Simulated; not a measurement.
# SiC5N8: the cell at several levels of theory, part 2 of 2

The system is SiC5N8 built on the beta-nitride host prototype, a generated structure that needn't be the ground state.

Plane waves. The steps go on from the part before.

### 3 Relaxation with r2SCAN

It starts from the cell of step 2.

Input file input.yaml:

```yaml
crystal:
  lattice:
    - [6.5865242069, 0.0, 0.0551831788]
    - [0.0, 2.503729917, 0.0]
    - [-3.2454720734, 0.0, 5.8324002709]
  atoms:
    - { symbol: Si, position: [0.6004885021, 0.5, 0.8302211701] }
    - { symbol: C, position: [0.830566883, 0.0, 0.2425007258] }
    - { symbol: C, position: [0.7712715569, 0.0, 0.5755433443] }
    - { symbol: C, position: [0.2159376856, 0.5, 0.4015154812] }
    - { symbol: C, position: [0.1647761617, 0.5, 0.7662159033] }
    - { symbol: C, position: [0.4036191282, 0.0, 0.1756477891] }
    - { symbol: "N", position: [0.3125639013, 0.5, 0.6557775855] }
    - { symbol: "N", position: [0.6645047628, 0.0, 0.325289283] }
    - { symbol: "N", position: [0.6977010771, 0.5, 0.6376823013] }
    - { symbol: "N", position: [0.7192357464, 0.0, 1.0044032222] }
    - { symbol: "N", position: [0.0261591338, 0.0, 0.7120648383] }
    - { symbol: "N", position: [0.970549094, 0.5, 0.3241288455] }
    - { symbol: "N", position: [0.2837344415, 0.0, 0.3199255445] }
    - { symbol: "N", position: [0.3388919257, 0.5, 0.0290839658] }
kpoints:
  mp_grid: { grid: [4, 10, 4] }
hamiltonian:
  xc: r2scan
scf:
  occupations: { method: fermi_dirac, width: 0.02 }
relax:
  f_tol: 0.005
  cell: {}
```

Standard output:

```text
Engine: dft, x86_64-unknown-linux-gnu
Pseudopotentials: kind: paw
Pseudopotential: Si, paw, valence charge 4, recommended cutoff 500 eV (meta_gga), Si.paw
Pseudopotential: C, paw, valence charge 4, recommended cutoff 500 eV (meta_gga), C.paw
Pseudopotential: N, paw, valence charge 5, recommended cutoff 500 eV (meta_gga), N.paw
Functional definition: r2SCAN
  parameter k0 = 0.174
  parameter k1 = 0.065
  parameter a1 = 4.9479
  exchange = r2scan_x(k0 = k0, k1 = k1, a1 = a1)
  correlation = r2scan_c
Crystal: 14 atoms, lattice volume = 96.630 Å³
Basis set: ecut = 500 eV, 2453 PW (Γ), exchange–correlation on 200×80×200 points (64 copies of the dense FFT grid, shifted against one another)
Bands: 46, of which v1, the nominal top of the filled ones, is band 32 counted from 1 (31 counted from 0)
Symmetry: 2 space group operations
Space group: Pm (ITA 6), of the structure as read, at distance tolerance 4.6e-5 Å
k-points: 60 of 160 (time reversal used)
Non-local potential: Si, projectors of the file, l = 0: 2, l = 1: 2, l = 2: 2
Non-local potential: C, projectors of the file, l = 0: 2, l = 1: 2, l = 2: 1
Non-local potential: N, projectors of the file, l = 0: 2, l = 1: 2, l = 2: 1
PAW form: soft (Blöchl's): semilocal exchange-correlation on the pseudo side does not see the compensation charge
PAW frozen core: Si, regenerated for the run's functional (the file was generated under x = pbe(κ = 0.804, μ = 0.2195149727645171), c = pbe(β = 0.06672455060314922))
PAW frozen core: C, regenerated for the run's functional (the file was generated under x = pbe(κ = 0.804, μ = 0.2195149727645171), c = pbe(β = 0.06672455060314922))
PAW frozen core: N, regenerated for the run's functional (the file was generated under x = pbe(κ = 0.804, μ = 0.2195149727645171), c = pbe(β = 0.06672455060314922))
PAW one-centre angular grid: Si, 302 points (default); XC on 160 Gauss nodes
PAW one-centre angular grid: C, 302 points (default); XC on 239 of its mesh's 2573 points in the sphere
PAW one-centre angular grid: N, 302 points (default); XC on 160 Gauss nodes
Initial density: superposition of atomic densities (neutral atoms: chi_scale 0, normalization atom), corrected by the library's trained network
Initial wavefunctions: pseudopotential atomic-orbital guess
Functional: x = r2scan, c = r2scan; τ floored in thin density (d = 2e-4 eV/Å³)
SCF iter   1: F=—  HF=-4969.964498 eV  |F-HF|=—  |Δ(HF+E_count)|=         —  Δρ=2.35e-2  dr2=4.32e-1  dr2_τ=2.21e0  ethr=1.77e-3  ⟨swp⟩=7.5  Hψ=13621  notcnv=0  defer=90
preconditioner: auto → Resta (q_TF=auto, 2.547 Å⁻¹)  ε∞=3.9  [insulator: Δε(μ)=3.554 eV  Ē_g=17.713 eV  σ=0.020 eV  W_gap=1.00  n_scr=20 (ndim 8)  ℏωp=30.2 eV  f_vac=0.026  D(μ)=0.00/eV (n_scr^D=0)  ε∞_Penn≈3.9]
SCF iter   2: F=—  HF=-4970.283771 eV  |F-HF|=—  |Δ(HF+E_count)|=   3.19e-1  Δρ=1.03e-2  dr2=5.57e-2  dr2_τ=7.16e-3  ethr=6.75e-4  ⟨swp⟩=2.1  Hψ=5033  notcnv=0  defer=600
SCF iter   3: F=—  HF=-4970.277610 eV  |F-HF|=—  |Δ(HF+E_count)|=   6.16e-3  Δρ=3.46e-3  dr2=5.44e-3  dr2_τ=5.00e-4  ethr=8.70e-5  ⟨swp⟩=2.3  Hψ=3724  notcnv=0  defer=60
automatic band count: iteration 3 solves 37 bands in place of 46: the levels show a gap, and the empty bands left out lie too high to hold charge; the band table lists the bands solved (type scf.n_extra_bands for more)
SCF iter   4: F=—  HF=-4970.277795 eV  |F-HF|=—  |Δ(HF+E_count)|=   1.85e-4  Δρ=4.83e-4  dr2=1.51e-4  dr2_τ=2.70e-5  ethr=8.51e-6  ⟨swp⟩=2.0  Hψ=4083  notcnv=0  defer=60
SCF iter   5: F=—  HF=-4970.277893 eV  |F-HF|=—  |Δ(HF+E_count)|=   9.77e-5  Δρ=1.58e-4  dr2=1.73e-5  dr2_τ=3.23e-6  ethr=2.35e-7  ⟨swp⟩=2.0  Hψ=4006  notcnv=0  defer=60
SCF iter   6: F=—  HF=-4970.277726 eV  |F-HF|=—  |Δ(HF+E_count)|=   1.66e-4  Δρ=4.48e-5  dr2=1.63e-6  dr2_τ=2.67e-7  ethr=2.70e-8  ⟨swp⟩=2.0  Hψ=3911  notcnv=0  defer=60
SCF iter   7: F=—  HF=-4970.277727 eV  |F-HF|=—  |Δ(HF+E_count)|=   1.82e-7  Δρ=1.46e-5  dr2=1.77e-7  dr2_τ=2.98e-8  ethr=2.55e-9  ⟨swp⟩=2.0  Hψ=3937  notcnv=0  defer=60
SCF iter   8: F=-4970.277727 eV  HF=-4970.277727 eV  |F-HF|=3.28e-10  |Δ(HF+E_count)|=   1.98e-8  Δρ=4.31e-6  dr2=1.85e-8  dr2_τ=2.51e-9  ethr=1.56e-10  ⟨swp⟩=5.0  Hψ=8948  notcnv=0
SCF 1 converged in 8 iterations: F = -4970.277727 eV  dr2 = 1.85e-8
relax step   1: F+E_penalty+E_count = -4970.27772662 eV  Δ(F+E_penalty+E_count) = +0.000e0 eV  max|allowed force component| = 3.810e-1 eV/Å  Δτ_max = 0.0000 Å  P = -5.835 GPa  Ω = 96.630 Å³  (8 SCF iters, dr2 threshold 1.00e-7 eV, accepted)
Crystal: 14 atoms, lattice volume = 95.732 Å³
Basis set: ecut = 500 eV, 2423 PW (Γ), exchange–correlation on 200×80×200 points (64 copies of the dense FFT grid, shifted against one another)
Initial density: handed on by an earlier stage of this run
Initial wavefunctions: those handed on with the density
iter 1 solved again at ethr=9.11e-6 eV; its pass at ethr=3.10e-3 eV (dr2=5.83e-3 eV) is discarded
SCF iter   1: F=—  HF=-4970.300397 eV  |F-HF|=—  |Δ(HF+E_count)|=         —  Δρ=2.48e-3  dr2=5.30e-3  dr2_τ=6.06e-3  ethr=9.11e-6  ⟨swp⟩=2.4  Hψ=13226  notcnv=0
automatic band count: iteration 1 solves 37 bands in place of 46: the levels show a gap, and the empty bands left out lie too high to hold charge; the band table lists the bands solved (type scf.n_extra_bands for more)
preconditioner: auto → Resta (q_TF=auto, 2.551 Å⁻¹)  ε∞=4.8  [insulator: Δε(μ)=3.264 eV  Ē_g=15.632 eV  σ=0.020 eV  W_gap=1.00  n_scr=20 (ndim 8)  ℏωp=30.4 eV  f_vac=0.025  D(μ)=0.00/eV (n_scr^D=0)  ε∞_Penn≈4.8]
SCF iter   2: F=—  HF=-4970.303215 eV  |F-HF|=—  |Δ(HF+E_count)|=   2.82e-3  Δρ=1.25e-3  dr2=1.38e-3  dr2_τ=7.10e-5  ethr=8.29e-6  ⟨swp⟩=2.9  Hψ=4270  notcnv=0
SCF iter   3: F=—  HF=-4970.302804 eV  |F-HF|=—  |Δ(HF+E_count)|=   4.11e-4  Δρ=2.41e-4  dr2=6.05e-5  dr2_τ=9.71e-6  ethr=2.16e-6  ⟨swp⟩=2.9  Hψ=4198  notcnv=0
SCF iter   4: F=—  HF=-4970.302801 eV  |F-HF|=—  |Δ(HF+E_count)|=   2.70e-6  Δρ=6.61e-5  dr2=3.25e-6  dr2_τ=3.34e-7  ethr=9.45e-8  ⟨swp⟩=2.7  Hψ=4007  notcnv=0
SCF iter   5: F=-4970.302802 eV  HF=-4970.302802 eV  |F-HF|=1.25e-7  |Δ(HF+E_count)|=   1.03e-6  Δρ=2.02e-5  dr2=4.14e-7  dr2_τ=6.11e-8  ethr=2.19e-9  ⟨swp⟩=5.0  Hψ=9121  notcnv=0
SCF 2 converged in 5 iterations: F = -4970.302802 eV  dr2 = 4.14e-7
relax step   2: F+E_penalty+E_count = -4970.30280198 eV  Δ(F+E_penalty+E_count) = -2.508e-2 eV  max|allowed force component| = 2.522e-1 eV/Å  Δτ_max = 0.0034 Å  P = -2.411 GPa  Ω = 95.732 Å³  energy of the carried Pulay correction = +4.937e-4 eV  (5 SCF iters, dr2 threshold 1.40e-6 eV, accepted)
Crystal: 14 atoms, lattice volume = 95.117 Å³
Basis set: ecut = 500 eV, 2403 PW (Γ), exchange–correlation on 200×80×200 points (64 copies of the dense FFT grid, shifted against one another)
iter 1 solved again at ethr=5.42e-6 eV; its pass at ethr=3.10e-3 eV (dr2=3.47e-3 eV) is discarded
SCF iter   1: F=—  HF=-4970.307832 eV  |F-HF|=—  |Δ(HF+E_count)|=         —  Δρ=1.86e-3  dr2=3.13e-3  dr2_τ=3.36e-3  ethr=5.42e-6  ⟨swp⟩=2.0  Hψ=12816  notcnv=0
automatic band count: iteration 1 solves 37 bands in place of 46: the levels show a gap, and the empty bands left out lie too high to hold charge; the band table lists the bands solved (type scf.n_extra_bands for more)
preconditioner: auto → Resta (q_TF=auto, 2.554 Å⁻¹)  ε∞=4.8  [insulator: Δε(μ)=3.290 eV  Ē_g=15.706 eV  σ=0.020 eV  W_gap=1.00  n_scr=20 (ndim 8)  ℏωp=30.5 eV  f_vac=0.024  D(μ)=0.00/eV (n_scr^D=0)  ε∞_Penn≈4.8]
SCF iter   2: F=—  HF=-4970.309006 eV  |F-HF|=—  |Δ(HF+E_count)|=   1.17e-3  Δρ=9.40e-4  dr2=8.15e-4  dr2_τ=3.54e-5  ethr=4.90e-6  ⟨swp⟩=2.7  Hψ=4021  notcnv=0
SCF iter   3: F=—  HF=-4970.308690 eV  |F-HF|=—  |Δ(HF+E_count)|=   3.16e-4  Δρ=1.75e-4  dr2=3.14e-5  dr2_τ=5.72e-6  ethr=1.27e-6  ⟨swp⟩=2.5  Hψ=3920  notcnv=0
SCF iter   4: F=—  HF=-4970.308689 eV  |F-HF|=—  |Δ(HF+E_count)|=   1.25e-6  Δρ=5.39e-5  dr2=2.18e-6  dr2_τ=2.58e-7  ethr=4.91e-8  ⟨swp⟩=2.6  Hψ=4063  notcnv=0
SCF iter   5: F=-4970.308689 eV  HF=-4970.308689 eV  |F-HF|=9.25e-8  |Δ(HF+E_count)|=   5.38e-7  Δρ=1.76e-5  dr2=2.95e-7  dr2_τ=4.68e-8  ethr=2.19e-9  ⟨swp⟩=4.9  Hψ=8595  notcnv=0
SCF 3 converged in 5 iterations: F = -4970.308689 eV  dr2 = 2.95e-7
relax step   3: F+E_penalty+E_count = -4970.30868937 eV  Δ(F+E_penalty+E_count) = -5.887e-3 eV  max|allowed force component| = 5.802e-2 eV/Å  Δτ_max = 0.0033 Å  P = +0.078 GPa  Ω = 95.117 Å³  energy of the carried Pulay correction = +8.348e-4 eV  (5 SCF iters, dr2 threshold 1.40e-6 eV, accepted)
[... 10 lines left out ...]
relax step   4: F+E_penalty+E_count = -4970.30887492 eV  Δ(F+E_penalty+E_count) = -1.855e-4 eV  max|allowed force component| = 5.743e-2 eV/Å  Δτ_max = 0.0011 Å  P = +0.058 GPa  Ω = 95.127 Å³  energy of the carried Pulay correction = +8.297e-4 eV  (4 SCF iters, dr2 threshold 2.10e-7 eV, accepted)
[... 12 lines left out ...]
relax step   5: F+E_penalty+E_count = -4970.30858749 eV  Δ(F+E_penalty+E_count) = +2.874e-4 eV  max|allowed force component| = 1.121e-1 eV/Å  Δτ_max = 0.0283 Å  P = +0.102 GPa  Ω = 95.221 Å³  energy of the carried Pulay correction = +7.774e-4 eV  (6 SCF iters, dr2 threshold 2.06e-7 eV, rejected (line search))
[... 14 lines left out ...]
relax step   6: F+E_penalty+E_count = -4970.30954554 eV  Δ(F+E_penalty+E_count) = -6.706e-4 eV  max|allowed force component| = 1.375e-2 eV/Å  Δτ_max = 0.0136 Å  P = -0.024 GPa  Ω = 95.202 Å³  energy of the carried Pulay correction = +7.875e-4 eV  (9 SCF iters, accepted)
[... 10 lines left out ...]
relax step   7: F+E_penalty+E_count = -4970.30958409 eV  Δ(F+E_penalty+E_count) = -3.856e-5 eV  max|allowed force component| = 4.323e-3 eV/Å  Δτ_max = 0.0019 Å  P = -0.001 GPa  Ω = 95.209 Å³  energy of the carried Pulay correction = +7.838e-4 eV  (5 SCF iters, dr2 threshold 1.65e-8 eV, accepted)
Basis set: ecut = 500 eV, 2401 PW (Γ), exchange–correlation on 192×80×200 points (64 copies of the dense FFT grid, shifted against one another)
Initial wavefunctions: pseudopotential atomic-orbital guess (no wavefunctions were taken with the density)
iter 1 solved again at ethr=8.52e-7 eV; its pass at ethr=3.10e-3 eV (dr2=5.45e-4 eV) is discarded
SCF iter   1: F=—  HF=-4970.308826 eV  |F-HF|=—  |Δ(HF+E_count)|=         —  Δρ=4.08e-5  dr2=1.66e-7  dr2_τ=4.68e-7  ethr=8.52e-7  ⟨swp⟩=4.9  Hψ=21582  notcnv=0
eigensolver tolerance schedule: the retry pair's looser diagonalisation over-reported the residual by 3275.16 of it (diagonalisation noise at 9.05 of the residual, at the tolerance the schedule requests for it); recorded, not acted on — ethr = c·dr2/N_el stays at c = 1.0e-1
preconditioner: auto → Resta (q_TF=auto, 2.554 Å⁻¹)  ε∞=3.9  [insulator: Δε(μ)=3.320 eV  Ē_g=17.822 eV  σ=0.020 eV  W_gap=1.00  n_scr=20 (ndim 8)  ℏωp=30.4 eV  f_vac=0.025  D(μ)=0.00/eV (n_scr^D=0)  ε∞_Penn≈3.9]
SCF iter   2: F=—  HF=-4970.308769 eV  |F-HF|=—  |Δ(HF+E_count)|=   5.65e-5  Δρ=2.09e-5  dr2=4.76e-8  dr2_τ=4.63e-8  ethr=2.60e-10  ⟨swp⟩=3.2  Hψ=6208  notcnv=0
SCF iter   3: F=—  HF=-4970.308770 eV  |F-HF|=—  |Δ(HF+E_count)|=   1.13e-7  Δρ=5.16e-6  dr2=4.18e-9  dr2_τ=2.50e-9  ethr=7.44e-11  ⟨swp⟩=2.0  Hψ=4615  notcnv=0
SCF iter   4: F=—  HF=-4970.308770 eV  |F-HF|=—  |Δ(HF+E_count)|=   7.97e-9  Δρ=6.88e-7  dr2=4.00e-10  dr2_τ=4.76e-11  ethr=6.54e-12  ⟨swp⟩=2.0  Hψ=4669  notcnv=0
SCF iter   5: F=-4970.308770 eV  HF=-4970.308770 eV  |F-HF|=1.73e-11  |Δ(HF+E_count)|=  5.46e-12  Δρ=2.72e-7  dr2=7.13e-11  dr2_τ=6.40e-12  ethr=1.00e-12  ⟨swp⟩=7.5  Hψ=10555  notcnv=0
SCF 8 converged in 5 iterations: F = -4970.308770 eV  dr2 = 7.13e-11
relax step   8: F+E_penalty+E_count = -4970.30876958 eV  Δ(F+E_penalty+E_count) = +8.145e-4 eV  max|allowed force component| = 4.342e-3 eV/Å  Δτ_max = 0.0000 Å  P = +0.006 GPa  Ω = 95.209 Å³  stress off target by 1.71e-2 GPa  SCF on the basis re-selected at this cell (its energy is not comparable with the rows above)  (5 SCF iters)
basis re-selected at this cell: Δ(F+E_penalty+E_count) = +8.145e-4 eV, ΔP = +0.007 GPa vs the last step (what re-selecting the basis moved, of the pressure what is left beyond the Pulay correction that the steps carried, after the strain that the cell walked since its last selection, with what the two solves' SCF thresholds leave and, on support functions, any second-order correction that the steps lacked; it is no measure of the basis error at this ecutwfc). The dense FFT grid was sized anew with the basis: this SCF ran on 48×20×50 points, the steps before it on 50×20×50, so part of this shift can come from that change (see relax.cell in the input reference). This SCF's stress stands 1.71e-2 GPa from its target on what of the cell is left free (relax.cell.stress_tol is 5.00e-2 GPa) and its largest allowed force component is 4.34e-3 eV/Å (relax.f_tol is 5.00e-3 eV/Å): within both
SCF converged after 5 iterations
Free energy (F): -4970.308770 eV
Harris-Foulkes:  -4970.308770 eV  (|F-HF|=1.73e-11)
Internal energy: -4970.308770 eV  (E = F + TS)
E sigma→0 (E₀):  -4970.308770 eV
Fermi energy:    13.162314 eV
--- Per-component energies (eV) ---
  E_band       = 54.157124
  E_kinetic    = 1572.865087
  E_local      = -2132.830580  (includes V_loc(G=0)·N_el)
  E_nonlocal   = 513.334225
  E_hartree    = 646.496774
  E_xc         = -765.194058
  E_vxc        = -1055.592879  (∫ρ·V_xc dr)
  E_paw        = -2057.411298  (= ΣΔE_a)
  E_vpaw       = -196.472922  (= ΣTr[D̂ρ^β])
  E_aug_tail   = 0.000174  (compensation charges beyond the density's cutoff)
  E_vtau       = 59.860656  (kinetic-family band-sum trace: ∫τ·v_τ [+ j·A + Jᵃ·Aᵃ] dr)
  E_ewald      = -2747.132276
  E_core_change = -0.436818  (= ΣΔE_core)
  E_smearing   = -0.000000  (= −TS)
  E_closure    = 0.000000  (closes the sum)
  Σ components = -4970.308770   (vs F -4970.308770, Δ=0.00e0)
--- Forces (eV/Å), atoms counted from 1 ---
  atom   1  Si    -0.00392938     0.00000000     0.00415622
  atom   2  C      0.00183118     0.00000000     0.00246523
  atom   3  C      0.00241291     0.00000000    -0.00003375
  atom   4  C     -0.00276575    -0.00000000    -0.00177589
  atom   5  C      0.00241628    -0.00000000    -0.00065527
  atom   6  C     -0.00204068    -0.00000000    -0.00159725
  atom   7  N     -0.00119490    -0.00000000     0.00228028
  atom   8  N     -0.00302260     0.00000000     0.00319672
  atom   9  N      0.00128922     0.00000000    -0.00341503
  atom  10  N     -0.00217885    -0.00000000    -0.00243515
  atom  11  N      0.00037882     0.00000000    -0.00135851
  atom  12  N      0.00152140    -0.00000000     0.00235386
  atom  13  N      0.00434224    -0.00000000    -0.00082118
  atom  14  N      0.00094575     0.00000000    -0.00233754
  max |Σ_I F_I| component: 2.28e-5 eV/Å
--- Stress (GPa, compression-positive) ---
       -0.004430       0.000000       0.001194
        0.000000       0.006804       0.000000
        0.001207       0.000000       0.016985
  P = ⅓ Tr σ = 0.0065 GPa (0.065 kbar)
--- Band table (eV; the first three rows and the last of 60) ---
  k-point 0: bands = ["-13.4313", "-11.5199", "-11.0228", "-10.4070", "-9.8829", "-8.5120", "-7.1913", "-6.1433", "-1.9249", "-1.3629", "-0.9752", "-0.4105", "-0.0738", "1.6776", "2.1563", "2.9129", "3.7766", "3.8142", "4.3210", "4.4774", "4.8900", "5.1998", "5.6877", "6.3322", "8.5722", "9.4718", "9.5652", "9.7309", "9.9937", "10.6740", "11.1404", "11.4981", "14.9448", "15.2221", "15.7565", "15.8359", "16.4612", "17.0123", "18.2782", "18.4269", "18.5060", "18.9039", "19.3383", "19.4033", "20.2691", "20.4428"]
  k-point 1: bands = ["-13.2881", "-11.8552", "-11.1327", "-10.6979", "-9.2973", "-8.0454", "-7.0693", "-6.4574", "-3.0127", "-1.9852", "-1.0085", "0.1601", "0.9014", "1.7860", "2.4970", "3.0107", "3.6784", "3.7342", "4.2010", "4.4422", "5.1459", "5.4804", "5.8130", "6.2347", "8.6052", "8.7393", "9.2623", "9.3665", "9.6938", "10.6888", "11.1865", "11.4743", "15.1247", "15.5798", "15.7127", "15.8969", "16.6386", "17.0052", "17.7570", "18.1186", "18.9869", "19.4145", "19.4953", "19.8978", "20.2815", "20.6356"]
  k-point 2: bands = ["-13.0606", "-12.2686", "-11.1952", "-10.8212", "-8.8157", "-7.6063", "-7.0183", "-6.6654", "-3.9058", "-2.2431", "-1.3167", "0.7512", "1.6110", "1.8171", "2.8428", "3.1813", "3.4675", "3.7363", "3.9705", "4.4144", "5.1105", "5.9162", "6.0363", "6.7522", "7.4840", "8.6354", "8.8272", "9.0292", "9.4972", "10.6936", "11.2497", "11.4376", "15.3728", "15.5400", "15.6883", "16.2856", "16.7514", "17.0412", "17.3769", "18.0634", "19.2734", "19.6037", "19.9535", "20.3034", "20.3337", "20.7387"]
  k-point 59: bands = ["-9.7224", "-9.1626", "-8.1312", "-7.9204", "-7.8430", "-7.1900", "-6.4203", "-6.3053", "-4.1453", "-3.2532", "-2.8561", "-2.3008", "-1.8121", "-0.1409", "0.2909", "0.6061", "1.2839", "1.8740", "2.6096", "3.1728", "3.2637", "3.6010", "3.6446", "4.8997", "6.0822", "7.2831", "8.2062", "8.4727", "8.9298", "9.3748", "9.5309", "9.7061", "14.8479", "15.5575", "16.2776", "17.0775", "17.5671", "18.2945", "18.4347", "19.1618", "19.7805", "19.8489", "20.3541", "20.7578", "21.0492", "22.0953"]
--- Relaxed structure (7 steps of the walk, 6 accepted, 1 SCFs on fresh bases) ---
  F+E_penalty+E_count = -4970.30876958 eV   max|allowed force component| = 4.342e-3 eV/Å   (the final SCF, on the basis selected at the relaxed cell)
  cell:  # Å, volume = 95.2090 Å³
    - [6.5548245967499, -2.1548716087402904e-18, 0.04547849982584597]
    - [-7.932100175936448e-19, 2.49269278447278, -3.093687891370001e-18]
    - [-3.238212686855883, -6.178495943284744e-18, 5.804574798872113]
  atoms:
    - { symbol: Si, position: [0.6019989767521112, 0.5, 0.8297630271627872] }
    - { symbol: C, position: [0.8300842685584691, -1.5747716727319973e-19, 0.24220084096543065] }
    - { symbol: C, position: [0.7717004724082512, -2.224571507949226e-19, 0.575109209037654] }
    - { symbol: C, position: [0.21607770453245156, 0.5, 0.4021323133277602] }
    - { symbol: C, position: [0.16582577217222974, 0.5, 0.7665413768178645] }
    - { symbol: C, position: [0.4028979488646919, -1.2013270113196188e-19, 0.17542235961362826] }
    - { symbol: N, position: [0.31401859132162047, 0.5, 0.6566837231736378] }
    - { symbol: N, position: [0.6644247265337936, -3.9539633583024253e-20, 0.32521359816863743] }
    - { symbol: N, position: [0.6984415494307263, 0.5, 0.6380182082018422] }
    - { symbol: N, position: [0.7166726794280339, -4.0071617468884556e-19, 1.0036527668295347] }
    - { symbol: N, position: [0.02678890664496847, -3.404640115080216e-19, 0.7114006596071069] }
    - { symbol: N, position: [0.970294327492775, 0.5, 0.32392763240671796] }
    - { symbol: N, position: [0.2837609525641018, 3.2413312163079297e-19, 0.3205519412123827] }
    - { symbol: N, position: [0.33701312339577666, 0.5, 0.02938234337501512] }
```

Run time: 25 s. Hardware: 1 × NVIDIA H100 80GB HBM3 with 2 threads of AMD EPYC 7R13 (Zen 3), shared host; peak host memory 1.3 GiB.

The steps:

| step | energy change (meV/atom) | largest force (eV/Å) | pressure (GPa) | volume (Å³/atom) |
| --- | --- | --- | --- | --- |
| 1 | 0.0 | 0.3810 | -5.83 | 6.902 |
| 2 | -1.8 | 0.2522 | -2.41 | 6.838 |
| 3 | -2.2 | 0.0580 | 0.08 | 6.794 |
| 4 | -2.2 | 0.0574 | 0.06 | 6.795 |
| 5* | -2.2 | 0.1121 | 0.10 | 6.801 |
| 6 | -2.3 | 0.0137 | -0.02 | 6.800 |
| 7 | -2.3 | 0.0043 | 0.00 | 6.801 |
| 8 | -2.2 | 0.0043 | 0.01 | 6.801 |

A star marks a trial step that the optimiser took back.

Step 8 solves the same cell on a plane-wave basis chosen anew, so the energy can jump there without a move.

The table lists every geometry solved, with passes on a fresh basis, whose energies don't compare exactly with the rows above.

|  | before | after | change |
| --- | --- | --- | --- |
| a (Å) | 6.587 | 6.555 | -0.48 % |
| b (Å) | 2.504 | 2.493 | -0.44 % |
| c (Å) | 6.675 | 6.647 | -0.42 % |
| β (°) | 118.614 | 118.758 | +0.12 % |
| volume (Å³/atom) | 6.902 | 6.801 | -1.47 % |
| shortest distance (Å) | 1.395 | 1.390 | -0.38 % |
| space group | Pm | Pm | same |

### 4 All levels compared

What follows sums up all 2 parts.

| level | a (Å) | b (Å) | c (Å) | β (°) | volume (Å³/atom) | space group | SCF geometries |
| --- | --- | --- | --- | --- | --- | --- | --- |
| PBE | 6.587 | 2.504 | 6.675 | 118.614 | 6.902 | Pm | 15 |
| r2SCAN | 6.555 | 2.493 | 6.647 | 118.758 | 6.801 | Pm | 8 |

What this shows: The first relaxation changed the volume by -14.8 % from the start. r2SCAN gives the smallest cell and PBE the largest; they differ by 1.5 % in volume, a mean of 0.5 % in length. The meshes differ: PBE 4×8×4, r2SCAN 4×10×4.
